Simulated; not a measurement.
# HOs2: a trial structure relaxed, part 3 of 3

Aim: relax HOs2 from this start, cadmium chloride type (R-3m, No. 166), and see where it ends.

DFT PBE, scalar-relativistic, plane waves, PAW. Earlier steps stand in the parts before.

### 4 The relaxation

File input.yaml:

```yaml
crystal:
  lattice:
    - [1.3932737616, 0.8044069813, 4.6054161264]
    - [-1.3932737616, 0.8044069813, 4.6054161264]
    - [0.0, -1.6088139627, 4.6054161264]
  atoms:
    - { symbol: H, position: [0.0, 0.0, 0.0] }
    - { symbol: Os, position: [0.756121065, 0.756121065, 0.756121065] }
    - { symbol: Os, position: [0.243878935, 0.243878935, 0.243878935] }
basis:
  ecutwfc: 420
kpoints:
  mp_grid: { grid: [18, 18, 18] }
hamiltonian:
  xc: pbe
scf:
  occupations: { method: gaussian, width: 0.1 }
output:
  forces: true
  stress: true
  eigenvalues: true
relax:
  adjacent_minimum: "off"
  f_tol: 0.01
  max_steps: 80
  cell: { stress_tol: 0.05 }
```

Run with:

```bash
dft run input.yaml --threads 1 --pin off --max-ram 2560MiB --backend cpu --events-out ev --progress --plain --runs-dir out
```

What it wrote:

```text
Warning: RAYON_NUM_THREADS=1 ignored (pool sized by the plan → 1); use --threads N
basis.fft_grid_basis auto: the FFT boxes are laid along the combinations [[1, 0, -1], [0, 1, -1], [0, 0, 1]] of the cell's own vectors, 2.787, 2.787 and 4.878 Å long. The dense box has 20×20×36 points. Along the cell's own vectors, as sized, it would have 36×36×36, 3.24 times as many. Of the 12 symmetry operations that the crystal satisfies within crystal.symmetry.tolerance (time reversal apart; of a slab, those that keep its plane) the dense box along the cell's own vectors carries 12, and the one as laid loses 8 of those. basis.fft_grid_basis: typed keeps the cell's own vectors: state it where this run's energies or levels are differenced outside the engine with another run's, or held beside a run that keeps those vectors.
Engine: dft, x86_64-unknown-linux-gnu
Pseudopotentials: kind: paw
Pseudopotential: H, paw, valence charge 1, recommended cutoff 420 eV (normal), H.paw
Pseudopotential: Os, paw, valence charge 16, recommended cutoff 420 eV (normal), Os.paw
Functional definition: PBE
  parameter kappa = 0.804
  parameter beta = 0.06672455060314922
  exchange = pbe_x(kappa = kappa, mu = beta*pi^2/3)
  correlation = pbe_c(beta = beta)
Crystal: 3 atoms, lattice volume = 30.969 Å³
Basis set: ecut = 420 eV, 615 PW (Γ), FFT grids on a1−a3, a2−a3, a3, exchange–correlation on 40×40×72 points (8 copies of the dense FFT grid, shifted against one another)
Bands: 21, of which v1, the nominal top of the filled ones, is band 17 counted from 1 (16 counted from 0)
Symmetry: 12 space group operations
Space group: R-3m (ITA 166), of the structure as read, at distance tolerance 3.1e-5 Å
k-points: 580 of 5832
Non-local potential: H, projectors of the file, l = 0: 2, l = 1: 1
Non-local potential: Os, projectors of the file, l = 0: 3, l = 1: 2, l = 2: 2, l = 3: 1
PAW form: soft (Blöchl's): semilocal exchange-correlation on the pseudo side does not see the compensation charge
PAW one-centre angular grid: H, 110 points (default); XC on 64 Gauss nodes
PAW one-centre angular grid: Os, 590 points (default); XC on 64 Gauss nodes
Initial density: superposition of atomic densities (neutral atoms: chi_scale 0, normalization atom), corrected by the library's trained network
Initial wavefunctions: pseudopotential atomic-orbital guess
Functional: x = pbe(κ = 0.804, μ = 0.2195149727645171), c = pbe(β = 0.06672455060314922)
SCF iter   1: F=—  HF=-22784.013737 eV  |F-HF|=—  |Δ(HF+E_count)|=         —  Δρ=6.98e-3  dr2=5.94e-3  ethr=1.77e-3  ⟨swp⟩=4.6  Hψ=47494  notcnv=0
preconditioner: auto → Kerker (q_TF=auto, 2.757 Å⁻¹)  [metal: Δε(μ)=0.003 eV  Ē_g=7.449 eV  σ=0.100 eV  W_gap=0.02  n_scr=10 (ndim 8)  ℏωp=27.5 eV  f_vac=0.000  D(μ)=1.65/eV (n_scr^D=16)]
SCF iter   2: F=—  HF=-22784.016187 eV  |F-HF|=—  |Δ(HF+E_count)|=   2.45e-3  Δρ=3.98e-3  dr2=2.03e-3  ethr=1.80e-5  ⟨swp⟩=2.0  Hψ=20452  notcnv=0
SCF iter   3: F=—  HF=-22784.017062 eV  |F-HF|=—  |Δ(HF+E_count)|=   8.75e-4  Δρ=3.93e-4  dr2=3.20e-5  ethr=6.14e-6  ⟨swp⟩=2.3  Hψ=18477  notcnv=0
SCF iter   4: F=—  HF=-22784.017061 eV  |F-HF|=—  |Δ(HF+E_count)|=   6.53e-7  Δρ=5.58e-5  dr2=9.21e-7  ethr=9.70e-8  ⟨swp⟩=2.1  Hψ=17004  notcnv=0
iter 5 did not close the SCF: its close was put off for the readings that it lacked (scf_convergence_deferred on its scf_iter line)
SCF iter   5: F=-22784.017061 eV  HF=-22784.017061 eV  |F-HF|=3.62e-8  |Δ(HF+E_count)|=   7.42e-8  Δρ=1.38e-5  dr2=6.93e-8  ethr=2.79e-9  ⟨swp⟩=2.0  Hψ=16330  notcnv=0
SCF iter   6: F=-22784.017061 eV  HF=-22784.017061 eV  |F-HF|=1.07e-9  |Δ(HF+E_count)|=   7.05e-9  Δρ=2.40e-6  dr2=2.11e-9  ethr=2.10e-10  ⟨swp⟩=3.4  Hψ=42906  notcnv=0
SCF 1 converged in 6 iterations: F = -22784.017061 eV  dr2 = 2.11e-9
relax step   1: F+E_penalty+E_count = -22784.01706138 eV  Δ(F+E_penalty+E_count) = +0.000e0 eV  max|allowed force component| = 1.093e-1 eV/Å  Δτ_max = 0.0000 Å  P = -1.173 GPa  Ω = 30.969 Å³  (6 SCF iters, dr2 threshold 1.00e-7 eV, accepted)
Crystal: 3 atoms, lattice volume = 30.604 Å³
Basis set: ecut = 420 eV, 609 PW (Γ), FFT grids on a1−a3, a2−a3, a3, exchange–correlation on 40×40×72 points (8 copies of the dense FFT grid, shifted against one another)
Initial density: handed on by an earlier stage of this run
Initial wavefunctions: those handed on with the density
iter 1 solved again at ethr=6.26e-6 eV; its pass at ethr=3.10e-3 eV (dr2=2.07e-3 eV) is discarded
SCF iter   1: F=—  HF=-22784.016997 eV  |F-HF|=—  |Δ(HF+E_count)|=         —  Δρ=1.61e-3  dr2=2.08e-3  ethr=6.26e-6  ⟨swp⟩=1.2  Hψ=59755  notcnv=0
preconditioner: auto → Kerker (q_TF=auto, 2.763 Å⁻¹)  [metal: Δε(μ)=0.002 eV  Ē_g=7.558 eV  σ=0.100 eV  W_gap=0.01  n_scr=10 (ndim 8)  ℏωp=27.7 eV  f_vac=0.000  D(μ)=1.68/eV (n_scr^D=16)]
SCF iter   2: F=—  HF=-22784.016705 eV  |F-HF|=—  |Δ(HF+E_count)|=   2.92e-4  Δρ=1.00e-3  dr2=8.93e-4  ethr=6.26e-6  ⟨swp⟩=1.0  Hψ=12180  notcnv=0
SCF iter   3: F=—  HF=-22784.016474 eV  |F-HF|=—  |Δ(HF+E_count)|=   2.31e-4  Δρ=1.48e-4  dr2=6.68e-6  ethr=2.71e-6  ⟨swp⟩=2.0  Hψ=16856  notcnv=0
SCF iter   4: F=—  HF=-22784.016475 eV  |F-HF|=—  |Δ(HF+E_count)|=   1.08e-6  Δρ=2.48e-5  dr2=9.22e-8  ethr=2.02e-8  ⟨swp⟩=2.0  Hψ=17066  notcnv=0
iter 5 did not close the SCF: its close was put off for the readings that it lacked (scf_convergence_deferred on its scf_iter line)
SCF iter   5: F=-22784.016475 eV  HF=-22784.016475 eV  |F-HF|=1.98e-9  |Δ(HF+E_count)|=   4.22e-9  Δρ=5.96e-6  dr2=8.97e-9  ethr=2.79e-10  ⟨swp⟩=2.0  Hψ=17425  notcnv=0
SCF iter   6: F=-22784.016475 eV  HF=-22784.016475 eV  |F-HF|=5.09e-11  |Δ(HF+E_count)|=  7.79e-10  Δρ=1.13e-6  dr2=2.83e-10  ethr=2.72e-11  ⟨swp⟩=1.8  Hψ=33241  notcnv=0
SCF 2 converged in 6 iterations: F = -22784.016475 eV  dr2 = 2.83e-10
relax step   2: F+E_penalty+E_count = -22784.01647479 eV  Δ(F+E_penalty+E_count) = +5.866e-4 eV  max|allowed force component| = 4.250e-2 eV/Å  Δτ_max = 0.0100 Å  P = +2.585 GPa  Ω = 30.604 Å³  energy of the carried Pulay correction = +3.599e-4 eV  (6 SCF iters, dr2 threshold 3.00e-7 eV, rejected (line search))
Crystal: 3 atoms, lattice volume = 30.839 Å³
iter 1 solved again at ethr=1.31e-6 eV; its pass at ethr=3.10e-3 eV (dr2=4.31e-4 eV) is discarded
SCF iter   1: F=—  HF=-22784.018492 eV  |F-HF|=—  |Δ(HF+E_count)|=         —  Δρ=7.77e-4  dr2=4.35e-4  ethr=1.31e-6  ⟨swp⟩=2.1  Hψ=59701  notcnv=0
preconditioner: auto → Kerker (q_TF=auto, 2.759 Å⁻¹)  [metal: Δε(μ)=0.005 eV  Ē_g=7.486 eV  σ=0.100 eV  W_gap=0.03  n_scr=10 (ndim 8)  ℏωp=27.6 eV  f_vac=0.000  D(μ)=1.68/eV (n_scr^D=16)]
SCF iter   2: F=—  HF=-22784.018431 eV  |F-HF|=—  |Δ(HF+E_count)|=   6.01e-5  Δρ=4.74e-4  dr2=1.75e-4  ethr=1.31e-6  ⟨swp⟩=1.0  Hψ=12180  notcnv=0
SCF iter   3: F=—  HF=-22784.018381 eV  |F-HF|=—  |Δ(HF+E_count)|=   5.01e-5  Δρ=7.22e-5  dr2=4.16e-6  ethr=5.31e-7  ⟨swp⟩=2.0  Hψ=16811  notcnv=0
SCF iter   4: F=—  HF=-22784.018383 eV  |F-HF|=—  |Δ(HF+E_count)|=   1.96e-6  Δρ=2.28e-5  dr2=1.65e-7  ethr=1.26e-8  ⟨swp⟩=2.0  Hψ=16844  notcnv=0
SCF iter   5: F=—  HF=-22784.018383 eV  |F-HF|=—  |Δ(HF+E_count)|=   3.84e-7  Δρ=3.48e-6  dr2=2.83e-9  ethr=5.00e-10  ⟨swp⟩=2.0  Hψ=16861  notcnv=0
SCF iter   6: F=—  HF=-22784.018383 eV  |F-HF|=—  |Δ(HF+E_count)|=  4.80e-10  Δρ=5.74e-7  dr2=1.34e-10  ethr=8.56e-12  ⟨swp⟩=2.4  Hψ=18240  notcnv=0
SCF iter   7: F=-22784.018383 eV  HF=-22784.018383 eV  |F-HF|=1.09e-11  |Δ(HF+E_count)|=  2.55e-11  Δρ=9.68e-8  dr2=1.84e-12  ethr=1.00e-12  ⟨swp⟩=5.3  Hψ=48807  notcnv=0
SCF 3 converged in 7 iterations: F = -22784.018383 eV  dr2 = 1.84e-12
relax step   3: F+E_penalty+E_count = -22784.01838286 eV  Δ(F+E_penalty+E_count) = -1.321e-3 eV  max|allowed force component| = 8.738e-3 eV/Å  Δτ_max = 0.0057 Å  P = +0.006 GPa  Ω = 30.839 Å³  energy of the carried Pulay correction = +1.276e-4 eV  (7 SCF iters, accepted)
Initial wavefunctions: pseudopotential atomic-orbital guess (no wavefunctions were taken with the density)
iter 1 solved again at ethr=5.54e-9 eV; its pass at ethr=3.10e-3 eV (dr2=1.83e-6 eV) is discarded
SCF iter   1: F=—  HF=-22784.018250 eV  |F-HF|=—  |Δ(HF+E_count)|=         —  Δρ=1.61e-5  dr2=1.18e-8  ethr=5.54e-9  ⟨swp⟩=3.1  Hψ=83519  notcnv=0
preconditioner: auto → Kerker (q_TF=auto, 2.759 Å⁻¹)  [metal: Δε(μ)=0.004 eV  Ē_g=7.486 eV  σ=0.100 eV  W_gap=0.02  n_scr=10 (ndim 8)  ℏωp=27.6 eV  f_vac=0.000  D(μ)=1.68/eV (n_scr^D=16)]
SCF iter   2: F=—  HF=-22784.018253 eV  |F-HF|=—  |Δ(HF+E_count)|=   3.07e-6  Δρ=8.64e-6  dr2=3.32e-9  ethr=3.59e-11  ⟨swp⟩=2.1  Hψ=17585  notcnv=0
iter 3 did not close the SCF: its close was put off for the readings that it lacked (scf_convergence_deferred on its scf_iter line)
SCF iter   3: F=-22784.018253 eV  HF=-22784.018253 eV  |F-HF|=1.09e-11  |Δ(HF+E_count)|=   2.85e-9  Δρ=3.41e-7  dr2=1.33e-11  ethr=1.01e-11  ⟨swp⟩=2.0  Hψ=18037  notcnv=0
iter 4 did not close the SCF: its close was put off for the readings that it lacked (scf_convergence_deferred on its scf_iter line)
SCF iter   4: F=-22784.018253 eV  HF=-22784.018253 eV  |F-HF|=1.46e-11  |Δ(HF+E_count)|=  1.09e-11  Δρ=4.61e-8  dr2=6.24e-13  ethr=1.00e-12  ⟨swp⟩=1.0  Hψ=12180  notcnv=0
iter 5 did not close the SCF: its close was put off for the readings that it lacked (scf_convergence_deferred on its scf_iter line)
SCF iter   5: F=-22784.018253 eV  HF=-22784.018253 eV  |F-HF|=1.46e-11  |Δ(HF+E_count)|=  1.82e-11  Δρ=1.01e-8  dr2=2.89e-14  ethr=1.00e-12  ⟨swp⟩=1.0  Hψ=12180  notcnv=0
iter 6 did not close the SCF: its close was put off for the readings that it lacked (scf_convergence_deferred on its scf_iter line)
SCF iter   6: F=-22784.018253 eV  HF=-22784.018253 eV  |F-HF|=0.00e0  |Δ(HF+E_count)|=  1.09e-11  Δρ=1.53e-9  dr2=6.26e-16  ethr=1.00e-12  ⟨swp⟩=1.0  Hψ=12180  notcnv=0
SCF iter   7: F=-22784.018253 eV  HF=-22784.018253 eV  |F-HF|=1.46e-11  |Δ(HF+E_count)|=  1.09e-11  Δρ=2.90e-10  dr2=2.39e-17  ethr=1.00e-12  ⟨swp⟩=2.0  Hψ=30880  notcnv=0
SCF 4 converged in 7 iterations: F = -22784.018253 eV  dr2 = 2.39e-17
relax step   4: F+E_penalty+E_count = -22784.01825279 eV  Δ(F+E_penalty+E_count) = +1.301e-4 eV  max|allowed force component| = 8.738e-3 eV/Å  Δτ_max = 0.0000 Å  P = +0.009 GPa  Ω = 30.839 Å³  stress off target by 4.12e-2 GPa  SCF on the basis re-selected at this cell (its energy is not comparable with the rows above)  (7 SCF iters)
basis re-selected at this cell: Δ(F+E_penalty+E_count) = +1.301e-4 eV, ΔP = +0.002 GPa vs the last step (what re-selecting the basis moved, of the pressure what is left beyond the Pulay correction that the steps carried, after the strain that the cell walked since its last selection, with what the two solves' SCF thresholds leave and, on support functions, any second-order correction that the steps lacked; it is no measure of the basis error at this ecutwfc). This SCF's stress stands 4.12e-2 GPa from its target on what of the cell is left free (relax.cell.stress_tol is 5.00e-2 GPa) and its largest allowed force component is 8.74e-3 eV/Å (relax.f_tol is 1.00e-2 eV/Å): within both
SCF converged after 7 iterations
Free energy (F): -22784.018253 eV
Harris-Foulkes:  -22784.018253 eV  (|F-HF|=1.46e-11)
Internal energy: -22784.009863 eV  (E = F + TS)
E sigma→0 (E₀):  -22784.014058 eV
Entropy (-TS):   -0.008390 eV (-2.797 meV/atom)
Fermi energy:    24.177039 eV
--- Per-component energies (eV) ---
  E_band       = -173.680083
  E_kinetic    = 1140.461819
  E_local      = -1712.830236  (includes V_loc(G=0)·N_el)
  E_nonlocal   = -3.132919
  E_hartree    = 701.187769
  E_xc         = -543.108666
  E_vxc        = -580.717598  (∫ρ·V_xc dr)
  E_paw        = -18024.190387  (= ΣΔE_a)
  E_vpaw       = -419.835636  (= ΣTr[D̂ρ^β])
  E_aug_tail   = -0.001051  (compensation charges beyond the density's cutoff)
  E_ewald      = -4342.396193
  E_smearing   = -0.008390  (= −TS)
  E_closure    = 0.000000  (closes the sum)
  Σ components = -22784.018253   (vs F -22784.018253, Δ=0.00e0)
--- Forces (eV/Å), atoms counted from 1 ---
  atom   1  H     -0.00000000     0.00000000     0.00000000
  atom   2  Os     0.00000000     0.00000000    -0.00873770
  atom   3  Os     0.00000000    -0.00000000     0.00873770
  max |Σ_I F_I| component: 1.73e-18 eV/Å
--- Stress (GPa, compression-positive) ---
       -0.007589       0.000000      -0.000000
        0.000000      -0.007589      -0.000000
       -0.000000      -0.000000       0.041152
  P = ⅓ Tr σ = 0.0087 GPa (0.087 kbar)
--- Band table (eV; the first three rows and the last of 580) ---
  k-point 0: bands = ["-62.4106", "-62.3359", "-22.2827", "-21.5655", "-21.5655", "-21.4471", "-21.4430", "-21.4430", "11.7146", "16.4920", "20.1967", "20.7644", "20.7644", "21.0464", "21.0464", "21.5009", "23.6999", "23.6999", "25.8684", "25.8684", "30.5615"]
  k-point 1: bands = ["-62.4087", "-62.3351", "-22.2743", "-21.5866", "-21.5698", "-21.4636", "-21.4482", "-21.4480", "11.8209", "16.6057", "19.9318", "20.8387", "20.8581", "20.9668", "21.1102", "21.5198", "23.5863", "23.7124", "25.8138", "26.0566", "30.5334"]
  k-point 2: bands = ["-62.4031", "-62.3327", "-22.2495", "-21.6444", "-21.5823", "-21.5224", "-21.4622", "-21.4547", "12.1293", "16.9335", "19.4019", "20.6953", "21.0073", "21.1324", "21.2885", "21.4805", "23.2753", "23.7634", "25.6606", "26.5787", "30.4518"]
  k-point 579: bands = ["-62.3936", "-62.3531", "-22.0219", "-21.7256", "-21.5375", "-21.5375", "-21.4716", "-21.4716", "13.0596", "15.4081", "18.9993", "21.0606", "21.3209", "21.3209", "21.4203", "21.4203", "23.5178", "23.5178", "24.2922", "24.2922", "31.2591"]
--- Relaxed structure (3 steps of the walk, 2 accepted, 1 SCFs on fresh bases) ---
  F+E_penalty+E_count = -22784.01825279 eV   max|allowed force component| = 8.738e-3 eV/Å   (the final SCF, on the basis selected at the relaxed cell)
  cell:  # Å, volume = 30.8393 Å³
    - [1.3922989716098526, 0.8038441860347677, 4.59249928933215]
    - [-1.3922989716098526, 0.8038441860347677, 4.59249928933215]
    - [1.8804380572870272e-33, -1.6076883721193953, 4.592499289323422]
  atoms:
    - { symbol: H, position: [9.56582945345672e-37, 9.56582945345672e-37, -2.7843909745286506e-36] }
    - { symbol: Os, position: [0.7557068803869076, 0.7557068803869076, 0.7557068803869079] }
    - { symbol: Os, position: [0.24429311961309222, 0.24429311961309222, 0.24429311961309227] }
```

Wall time 63 s (1 thread of Intel Xeon at 2.70GHz, shared host); peak memory 0.62 GiB.

Step by step:

| step | energy from step 1 (eV/cell) | largest force component (eV/Å) | pressure (GPa) | volume (Å³) |
| --- | --- | --- | --- | --- |
| 1 | 0.0000 | 0.1093 | -1.17 | 30.97 |
| 2 | 0.0006 | 0.0425 | 2.58 | 30.60 |
| 3 | -0.0013 | 0.0087 | 0.01 | 30.84 |
| 4 | -0.0012 | 0.0087 | 0.01 | 30.84 |

Step 1 is the start. Step 4 repeats the geometry before it on a plane-wave basis chosen anew for that cell, so its energy need not be comparable with the rows above. Step 2 was tried and not accepted.

Lengths and angles in the start's conventional setting:

|  | before | after | change |
| --- | --- | --- | --- |
| a (Å) | 2.787 | 2.785 | -0.1 % |
| b (Å) | 2.787 | 2.785 | -0.1 % |
| c (Å) | 13.816 | 13.777 | -0.3 % |
| volume (Å³/atom) | 10.32 | 10.28 | -0.4 % |
| shortest distance (Å) | 2.029 | 2.022 | -0.3 % |
| space group (0.01 Å) | R-3m | R-3m | same |

The run keeps the 12 symmetry operations of the start, so it could not have lowered the symmetry.

### 5 Variant: preconditioner ldos, lower_state_search standard

File input.yaml:

```yaml
crystal:
  lattice:
    - [1.3922989716, 0.803844186, 4.5924992893]
    - [-1.3922989716, 0.803844186, 4.5924992893]
    - [0.0, -1.6076883721, 4.5924992893]
  atoms:
    - { symbol: H, position: [0.0, 0.0, 0.0] }
    - { symbol: Os, position: [0.7557068804, 0.7557068804, 0.7557068804] }
    - { symbol: Os, position: [0.2442931196, 0.2442931196, 0.2442931196] }
basis:
  ecutwfc: 420
kpoints:
  mp_grid: { grid: [18, 18, 18] }
hamiltonian:
  xc: pbe
scf:
  occupations: { method: gaussian, width: 0.1 }
  mixing: { preconditioner: ldos }
  lower_state_search: standard
output:
  forces: true
  eigenvalues: true
  stress: true
```

Run with:

```bash
dft run input.yaml --threads 1 --pin off --max-ram 2560MiB --backend cpu --events-out ev --progress --plain --runs-dir out
```

What it wrote (excerpt; [...] marks lines left out):

```text
Warning: RAYON_NUM_THREADS=1 ignored (pool sized by the plan → 1); use --threads N
[...]
[... 4 set-up lines as earlier in the session ...]
[...]
Crystal: 3 atoms, lattice volume = 30.839 Å³
[...]
Fermi energy:    24.177046 eV
[...]
--- Forces (eV/Å), atoms counted from 1 ---
  atom   1  H     -0.00000000     0.00000000     0.00000000
  atom   2  Os     0.00000000     0.00000000    -0.00870066
  atom   3  Os     0.00000000    -0.00000000     0.00870066
[...]
--- Stress (GPa, compression-positive) ---
       -0.007569       0.000000       0.000000
        0.000000      -0.007569      -0.000000
        0.000000      -0.000000       0.041246
  P = ⅓ Tr σ = 0.0087 GPa (0.087 kbar)
--- Band table (eV; the first three rows and the last of 580) ---
[... band rows left out ...]
[...]
```

Run time: 13 s. Hardware: 1 thread of Intel Xeon at 2.70GHz, shared host; peak memory 0.58 GiB.

| run | ending | energy change | pressure (GPa) | gap (eV) | force (eV/Å) | cycles | time |
| --- | --- | --- | --- | --- | --- | --- | --- |
| step 4 | converged | 0 | 0.0 | 0.00 | 0.01 | - | 63 s |
| variant | converged | 0.0 meV/atom | 0.0 | 0.00 | 0.01 | 6 | 13 s |

The changed input (mixing and search for lower states) leaves the energy the same to the digits printed.

### 6 Results

This closing draws on all 3 parts. Changes of volume or cell count from the first structure of part 1.

Formation energies count from the elements, computed with the same settings in runs not shown here.

| quantity | value |
| --- | --- |
| cell (conventional) | a = 2.785 Å, b = 2.785 Å, c = 13.777 Å, α = 90.00°, β = 90.00°, γ = 120.00° |
| space group | R-3m (No. 166) |
| volume | 10.28 Å³/atom |
| gap on the mesh | none (metal) |
| formation energy from the elements | +0.317 eV/atom |

The space group stayed R-3m, and from the first guess the volume went from 11.27 to 10.28 Å³/atom. The formation energy of +0.32 eV/atom is positive, so the elements lie lower than this structure; another structure of the compound can lie lower. The runs treat Os without spin-orbit coupling.
